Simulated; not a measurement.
# H3ClO: the cost of one run

Method: DFT LDA, scalar-relativistic, plane waves, PAW.

### 1 The starting structure

It takes space group R3m (No. 160, trigonal). The conventional cell has a = 4.782 Å, b = 4.782 Å, c = 10.450 Å, α = 90.00°, β = 90.00°, γ = 120.00°. H (site symmetry m) has 1 O at 1.03 Å as nearest neighbours. Cl (site symmetry 3m) is surrounded by 3 H at 1.92 Å. O (site symmetry 3m) is surrounded by 3 H at 1.03 Å.

As a file:

```cif
data_structure
_symmetry_space_group_name_H-M 'R3m:H'
_symmetry_Int_Tables_number 160
_cell_length_a 4.7819
_cell_length_b 4.7819
_cell_length_c 10.4496
_cell_angle_alpha 90.000
_cell_angle_beta 90.000
_cell_angle_gamma 120.000
_cell_volume 206.93
loop_
_atom_site_label
_atom_site_type_symbol
_atom_site_symmetry_multiplicity
_atom_site_Wyckoff_symbol
_atom_site_fract_x
_atom_site_fract_y
_atom_site_fract_z
_atom_site_occupancy
H1 H 9 b 0.56773 0.78387 0.08063 1
Cl1 Cl 3 a 0.33333 0.66667 0.68198 1
O1 O 3 a 0.33333 0.66667 0.11345 1
```

The structure comes from the Materials Project (structure only).

### 2 Quick check of gap, pressure and forces

Input file input.yaml:

```yaml
crystal:
  lattice:
    - [2.3909349227, 1.3804069213, 3.4831942369]
    - [-2.3909349227, 1.3804069213, 3.4831942369]
    - [0.0, -2.7608138425, 3.4831942369]
  atoms:
    - { symbol: H, position: [0.64836696, 0.29676641, 0.29676641] }
    - { symbol: H, position: [0.29676641, 0.64836696, 0.29676641] }
    - { symbol: H, position: [0.29676641, 0.29676641, 0.64836696] }
    - { symbol: Cl, position: [0.01531504, 0.01531504, 0.01531504] }
    - { symbol: O, position: [0.44678618, 0.44678618, 0.44678618] }
basis:
  ecutwfc: 420
kpoints:
  mp_grid: { grid: [6, 6, 6] }
hamiltonian:
  xc: lda
scf:
  occupations: { method: gaussian, width: 0.1 }
output:
  forces: true
  stress: true
  eigenvalues: true
```

Q: Estimate wall time and peak memory on 1 thread of an x86-64 CPU, shared host.

About 1.4 s, with a peak of 0.37 GiB.
